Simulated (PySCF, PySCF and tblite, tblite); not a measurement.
# C6H14Si: a path driven as ring inversion, and NMR exchange, part 3 of 3

PySCF and tblite. Atoms count from 0.

## Step 16: Single-point energy, minimum 2: PBE0/pcSseg-1 in methanol

What the job is given:

```
{"job": {"kind": "sp", "xc": "PBE0", "basis": "pcSseg-1", "solvent": "methanol", "pop": false}, "charge": 0, "multiplicity": 1}
C     -0.970177    -1.394410    -0.520106
C      0.287989    -0.893326    -1.232230
C      1.491577    -0.646087    -0.315682
C      1.715590     0.844008    -0.059275
Si     0.275287     1.723534     0.825760
C     -1.416140     0.932958     0.452510
C     -1.420545    -0.578233     0.692865
H     -0.808786    -2.426452    -0.196316
H     -1.781287    -1.409215    -1.254040
H      0.057628     0.030719    -1.765712
H      0.548583    -1.637888    -1.989007
H      2.391889    -1.058699    -0.780120
H      1.353837    -1.171155     0.630767
H      1.912361     1.328963    -1.017801
H      2.623980     0.970250     0.532966
H      0.254291     3.138736     0.431516
H      0.488404     1.619055     2.278777
H     -2.151577     1.396602     1.112839
H     -1.754293     1.139383    -0.563332
H     -0.785392    -0.810170     1.550839
H     -2.430864    -0.908071     0.952815
```

The program printed:

```text
coarse grid: 16824 points
cycle   1  E = -526.0077704213  dE =  5.416e-01  |g| = 4.610e-01  |ddm| = 3.935e+00
cycle   2  E = -525.9851967981  dE =  2.257e-02  |g| = 5.543e-01  |ddm| = 9.136e-01
cycle   3  E = -526.0658211316  dE = -8.062e-02  |g| = 3.900e-02  |ddm| = 5.290e-01
cycle   4  E = -526.0661517529  dE = -3.306e-04  |g| = 1.086e-02  |ddm| = 5.333e-02
cycle   5  E = -526.0661762233  dE = -2.447e-05  |g| = 3.939e-03  |ddm| = 1.474e-02
cycle   6  E = -526.0661799033  dE = -3.680e-06  |g| = 6.169e-04  |ddm| = 3.319e-03
final grid: 154384 points
cycle   7  E = -526.1100605910  dE = -6.789e-05  |g| = 9.367e-03  |ddm| = 3.801e-02
cycle   8  E = -526.1100491423  dE =  1.145e-05  |g| = 1.153e-02  |ddm| = 1.846e-02
cycle   9  E = -526.1100836439  dE = -3.450e-05  |g| = 5.624e-04  |ddm| = 1.034e-02
cycle  10  E = -526.1100837110  dE = -6.704e-08  |g| = 1.168e-04  |ddm| = 7.552e-04
cycle  11  E = -526.1100837134  dE = -2.475e-09  |g| = 6.536e-05  |ddm| = 1.594e-04
cycle  12  E = -526.1100837145  dE = -1.009e-09  |g| = 6.860e-06  |ddm| = 5.442e-05
cycle  13  E = -526.1100837145  dE = -1.160e-11  |g| = 1.600e-06  |ddm| = 8.715e-06
converged SCF energy = -526.1100837145
```

Run time: 18 s. Hardware: 1 thread of Intel Xeon Platinum 8488C, shared host; peak memory 0.76 GiB.

Key values: HOMO -7.92 eV, LUMO 1.18 eV; dipole 1.02 D.

**Single-point energy, minimum 3: PBE0/pcSseg-1 in methanol**

What the job is given:

```
{"job": {"kind": "sp", "xc": "PBE0", "basis": "pcSseg-1", "solvent": "methanol", "pop": false}, "charge": 0, "multiplicity": 1}
C     -0.913361    -0.891511    -0.878459
C      0.531420    -1.388146    -0.961895
C      1.564024    -0.571485    -0.182952
C      1.427219     0.939934    -0.378921
Si     0.204594     1.725250     0.851329
C     -1.483809     0.842362     0.882980
C     -1.430066    -0.647177     0.543885
H     -1.540360    -1.637199    -1.374151
H     -1.011244     0.032824    -1.450604
H      0.816467    -1.398703    -2.017953
H      0.574068    -2.421187    -0.605695
H      2.555234    -0.898049    -0.511324
H      1.494389    -0.806826     0.881488
H      1.163111     1.148537    -1.416046
H      2.401789     1.405185    -0.219028
H      0.006948     3.141499     0.513811
H      0.810615     1.616860     2.188610
H     -1.928428     0.966306     1.872424
H     -2.168605     1.326608     0.183487
H     -0.800841    -1.171674     1.264524
H     -2.437439    -1.062441     0.639918
```

The program printed:

```text
coarse grid: 16824 points
cycle   1  E = -526.0067000127  dE =  5.407e-01  |g| = 4.614e-01  |ddm| = 3.934e+00
cycle   2  E = -525.9841320633  dE =  2.257e-02  |g| = 5.545e-01  |ddm| = 9.140e-01
cycle   3  E = -526.0648306188  dE = -8.070e-02  |g| = 3.915e-02  |ddm| = 5.293e-01
cycle   4  E = -526.0651640020  dE = -3.334e-04  |g| = 1.086e-02  |ddm| = 5.346e-02
cycle   5  E = -526.0651885105  dE = -2.451e-05  |g| = 3.948e-03  |ddm| = 1.475e-02
cycle   6  E = -526.0651922070  dE = -3.697e-06  |g| = 6.177e-04  |ddm| = 3.325e-03
final grid: 154384 points
cycle   7  E = -526.1100685336  dE = -9.114e-05  |g| = 9.609e-03  |ddm| = 4.648e-02
cycle   8  E = -526.1100576353  dE =  1.090e-05  |g| = 1.165e-02  |ddm| = 1.899e-02
cycle   9  E = -526.1100928194  dE = -3.518e-05  |g| = 6.682e-04  |ddm| = 1.043e-02
cycle  10  E = -526.1100929175  dE = -9.806e-08  |g| = 1.303e-04  |ddm| = 9.502e-04
cycle  11  E = -526.1100929207  dE = -3.184e-09  |g| = 7.173e-05  |ddm| = 1.848e-04
cycle  12  E = -526.1100929219  dE = -1.220e-09  |g| = 8.524e-06  |ddm| = 6.274e-05
cycle  13  E = -526.1100929219  dE = -1.785e-11  |g| = 1.901e-06  |ddm| = 1.086e-05
converged SCF energy = -526.1100929219
```

Run time: 18 s. Hardware: 1 thread of Intel Xeon Platinum 8488C, shared host; peak memory 0.76 GiB.

Key values: HOMO -7.92 eV, LUMO 1.18 eV; dipole 1.02 D.

## Step 17: Single-point energy, saddle of leg 4: PBE0/pcSseg-1 in methanol

What the job is given:

```
{"job": {"kind": "sp", "xc": "PBE0", "basis": "pcSseg-1", "solvent": "methanol", "pop": false}, "charge": 0, "multiplicity": 1}
C     -0.847817    -0.959471    -0.844877
C      0.582440    -1.472872    -0.643421
C      1.721926    -0.448719    -0.440471
C      1.338730     1.030653    -0.417936
Si     0.256417     1.526225     1.064259
C     -1.515392     0.906469     0.780596
C     -1.594818    -0.579317     0.439226
H     -1.400783    -1.771568    -1.325520
H     -0.858089    -0.118461    -1.538481
H      0.830617    -2.072969    -1.522691
H      0.569072    -2.160581     0.205271
H      2.455303    -0.593392    -1.239177
H      2.235280    -0.674711     0.496727
H      0.861727     1.304412    -1.359750
H      2.267622     1.603730    -0.377003
H      0.238860     2.990402     1.191594
H      0.810135     0.936480     2.291514
H     -2.117097     1.094872     1.671392
H     -1.980961     1.476118    -0.026867
H     -1.204484    -1.166763     1.273184
H     -2.648688    -0.850536     0.322432
```

The program printed:

```text
coarse grid: 16824 points
cycle   1  E = -526.0024970618  dE =  5.313e-01  |g| = 4.618e-01  |ddm| = 3.939e+00
cycle   2  E = -525.9807188254  dE =  2.178e-02  |g| = 5.516e-01  |ddm| = 9.183e-01
cycle   3  E = -526.0608778226  dE = -8.016e-02  |g| = 3.812e-02  |ddm| = 5.251e-01
cycle   4  E = -526.0611992684  dE = -3.214e-04  |g| = 1.001e-02  |ddm| = 5.117e-02
cycle   5  E = -526.0612204420  dE = -2.117e-05  |g| = 3.485e-03  |ddm| = 1.365e-02
cycle   6  E = -526.0612233455  dE = -2.904e-06  |g| = 6.096e-04  |ddm| = 3.105e-03
final grid: 154384 points
cycle   7  E = -526.1061717056  dE = -6.807e-05  |g| = 9.501e-03  |ddm| = 3.691e-02
cycle   8  E = -526.1061605945  dE =  1.111e-05  |g| = 1.158e-02  |ddm| = 1.868e-02
cycle   9  E = -526.1061955015  dE = -3.491e-05  |g| = 5.664e-04  |ddm| = 1.031e-02
cycle  10  E = -526.1061955707  dE = -6.916e-08  |g| = 1.164e-04  |ddm| = 7.409e-04
cycle  11  E = -526.1061955731  dE = -2.449e-09  |g| = 6.591e-05  |ddm| = 1.621e-04
cycle  12  E = -526.1061955742  dE = -1.041e-09  |g| = 7.478e-06  |ddm| = 5.703e-05
cycle  13  E = -526.1061955742  dE = -1.546e-11  |g| = 1.511e-06  |ddm| = 9.215e-06
converged SCF energy = -526.1061955742
```

Wall time 19 s (1 thread of Intel Xeon Platinum 8488C, shared host); peak memory 0.77 GiB.

Key values: HOMO -7.87 eV, LUMO 1.23 eV; dipole 0.95 D.

Single-point energy, minimum 4: PBE0/pcSseg-1 in methanol:

What the job is given:

```
{"job": {"kind": "sp", "xc": "PBE0", "basis": "pcSseg-1", "solvent": "methanol", "pop": false}, "charge": 0, "multiplicity": 1}
C     -0.802122    -1.026134    -0.844235
C      0.608589    -1.371091    -0.346197
C      1.696449    -0.362023    -0.716633
C      1.359784     1.093595    -0.385161
Si     0.296704     1.339771     1.174073
C     -1.495219     0.903193     0.701147
C     -1.736339    -0.541338     0.266871
H     -1.248164    -1.919214    -1.289023
H     -0.749777    -0.270550    -1.629311
H      0.908257    -2.341265    -0.751226
H      0.583651    -1.477638     0.740030
H      1.915232    -0.446309    -1.785308
H      2.605016    -0.646766    -0.179956
H      0.823426     1.540138    -1.225338
H      2.291438     1.653783    -0.298023
H      0.336449     2.760590     1.551544
H      0.779111     0.548214     2.313345
H     -2.159166     1.126277     1.538088
H     -1.801871     1.564536    -0.113313
H     -1.630459    -1.203168     1.130056
H     -2.770041    -0.632054    -0.081961
```

The program printed:

```text
coarse grid: 16824 points
cycle   1  E = -526.0065405886  dE =  5.455e-01  |g| = 4.634e-01  |ddm| = 3.937e+00
cycle   2  E = -525.9836009354  dE =  2.294e-02  |g| = 5.571e-01  |ddm| = 9.271e-01
cycle   3  E = -526.0652844759  dE = -8.168e-02  |g| = 3.886e-02  |ddm| = 5.372e-01
cycle   4  E = -526.0656209834  dE = -3.365e-04  |g| = 9.713e-03  |ddm| = 5.532e-02
cycle   5  E = -526.0656423005  dE = -2.132e-05  |g| = 2.566e-03  |ddm| = 1.463e-02
cycle   6  E = -526.0656439926  dE = -1.692e-06  |g| = 5.472e-04  |ddm| = 2.969e-03
final grid: 154384 points
cycle   7  E = -526.1098276419  dE = -6.106e-05  |g| = 9.120e-03  |ddm| = 3.667e-02
cycle   8  E = -526.1098168236  dE =  1.082e-05  |g| = 1.123e-02  |ddm| = 1.829e-02
cycle   9  E = -526.1098496121  dE = -3.279e-05  |g| = 5.444e-04  |ddm| = 1.012e-02
cycle  10  E = -526.1098496780  dE = -6.588e-08  |g| = 9.811e-05  |ddm| = 7.843e-04
cycle  11  E = -526.1098496799  dE = -1.982e-09  |g| = 4.826e-05  |ddm| = 1.542e-04
cycle  12  E = -526.1098496805  dE = -5.608e-10  |g| = 8.173e-06  |ddm| = 5.043e-05
converged SCF energy = -526.1098496805
```

It took 18 s on 1 thread of Intel Xeon Platinum 8488C, shared host; peak memory 0.77 GiB.

Key values: HOMO -7.89 eV, LUMO 1.37 eV; dipole 0.96 D.

## Step 18: Barriers, rates and exchange

What the job is given:

```
{"job": {"smiles": "C1CCC[SiH2]CC1", "charge": 0, "mult": 1, "motion": "ring", "what": "7-membered ring", "atoms": [0, 1, 2, 3, 4, 5, 6], "ring": [0, 1, 2, 3, 4, 5, 6], "study": "path", "level": {"kind": "nmr", "xc": "PBE0", "basis": "pcSseg-1", "solvent": "methanol"}, "fields": [270, 300, 400], "first": 4, "seed": 810, "kind": "path"}, "charge": 0, "multiplicity": 1}
C     -0.838767    -1.333460    -0.052918
C      0.359534    -1.363554    -1.004733
C      1.597471    -0.600184    -0.538914
C      1.413832     0.915233    -0.462943
Si     0.443795     1.508030     1.060612
C     -1.376050     0.945275     0.986900
C     -1.685975    -0.056888    -0.123661
H     -0.491824    -1.484378     0.971393
H     -1.475523    -2.185227    -0.305904
H      0.049777    -0.983629    -1.982141
H      0.653172    -2.408161    -1.144947
H      2.405223    -0.823251    -1.243586
H      1.908011    -0.980300     0.437458
H      0.946471     1.264635    -1.385183
H      2.402347     1.378198    -0.431268
H      0.502405     2.975932     1.115336
H      1.093899     0.963154     2.262873
H     -1.659903     0.502977     1.943645
H     -2.021835     1.815606     0.855426
H     -2.743856    -0.328057    -0.055058
H     -1.544223     0.420032    -1.095456
```

The program printed:

```text
stationary points (kcal/mol above the start)
  n  kind          group   xTB      DFT    lowest mode
  0  minimum      C1       0.00     0.00      63.9
  1  intermediate C1       0.72     0.51     130.6
  2  saddle       C1       3.34     2.99    -123.4
  3  intermediate C1       0.86     0.44      97.0
  4  saddle       Cs       3.94     2.86    -139.3
  5  intermediate C1       0.86     0.43      97.1
  6  saddle       C1       3.34     2.97    -123.5
  7  intermediate C1       0.72     0.54     131.3
  8  minimum      C1       0.00     0.00      62.0

GFN2-xTB energies: T/K, barrier G, reaction G (kcal/mol), k forward, k back (1/s)
 150.00     4.06    -0.01   2.87e+06    2.8e+06
 200.00     4.15    -0.01   8.08e+07   7.92e+07
 250.00     4.25    -0.01   5.97e+08   5.88e+08
 298.15     4.36    -0.01   2.19e+09   2.16e+09
 350.00     4.49    -0.01   5.96e+09   5.89e+09
 400.00     4.63    -0.01   1.23e+10   1.22e+10
 500.00     4.92    -0.01   3.43e+10   3.41e+10

PBE0/pcSseg-1 + D3(BJ), IEF-PCM methanol energies: T/K, barrier G, reaction G (kcal/mol), k forward, k back (1/s)
 150.00     3.17    -0.01   3.03e+07   2.96e+07
 200.00     3.27    -0.01   4.41e+08   4.32e+08
 250.00     3.37    -0.01   2.25e+09   2.21e+09
 298.15     3.48    -0.01   6.53e+09   6.44e+09
 350.00     3.61    -0.01    1.5e+10   1.48e+10
 400.00     3.74    -0.01   2.74e+10   2.71e+10
 500.00     4.02    -0.01   6.49e+10   6.44e+10
```

Barriers by level (kcal/mol; entropies in cal/(mol K)). Zero-point and thermal terms come from xTB in every row. ΔG‡ leaves symmetry out; the rate counts one path and all 3 saddles; effective ΔG‡, where given, is the barrier that would give that rate by Eyring's equation alone:

```tsv
level	ΔE‡	with zero-point	ΔH‡	ΔS‡	ΔG‡ (298 K)	ΔE of reaction	k at 298 K (1/s)	effective ΔG‡
GFN2-xTB	3.94	3.92	3.46	-3.0	4.36	0.00	2.2e+09	4.71
PBE0/pcSseg-1 + D3(BJ), IEF-PCM methanol	2.99	2.99	2.51	-3.2	3.48	0.00	6.5e+09	4.06
```

Sites that the driver pairs across this motion, and where their lines would merge (no couplings; faster rotations, inversion at nitrogen or exchange between molecules can average them sooner):

```tsv
nucleus	sites: shielding (ppm)	proton frequency (MHz)	spread (Hz)	coalescence (K)	lines at 298 K
$^{1}$H	H7: 30.93; H8: 29.53	400	561	76	1
$^{1}$H	H19: 29.47; H20: 30.49	400	408	75	1
$^{1}$H	H11: 29.47; H12: 30.44	400	390	75	1
$^{1}$H	H9: 30.59; H10: 29.70	400	357	75	1
$^{1}$H	H13: 30.96; H14: 30.63	400	130	71	1
$^{1}$H	H15: 27.53; H16: 27.70	400	70	69	1
$^{1}$H	H17: 30.74; H18: 30.64	400	40	68	1
```

## Step 19: Summary of results

What follows sums up all 3 parts.

| quantity | value |
| --- | --- |
| barrier (PBE0/pcSseg-1 + D3(BJ), IEF-PCM methanol) | ΔE‡ 3.0, ΔG‡(298 K) 3.5 kcal/mol |
| barrier (GFN2-xTB) | ΔE‡ 3.9 kcal/mol |
| rate at 298 K | 6.5e+09 s⁻¹ |
| end of the path | the start, renumbered or mirrored |
| coalescence of $^{1}$H H7 | 76 K at 400 MHz |

The barrier is 3.0 kcal/mol at the DFT level (xTB: 3.9); with thermal terms and the count of paths the DFT value gives a rate of 6.5e+09 s⁻¹ at 298 K. An error of 1.4 kcal/mol changes that rate tenfold. The $^{1}$H lines of H7 and its partners, 561 Hz apart at 400 MHz, merge at 76 K, so by this path alone the exchange at 298 K is fast for them; other paths were not followed. Low legs of the path were not refined.
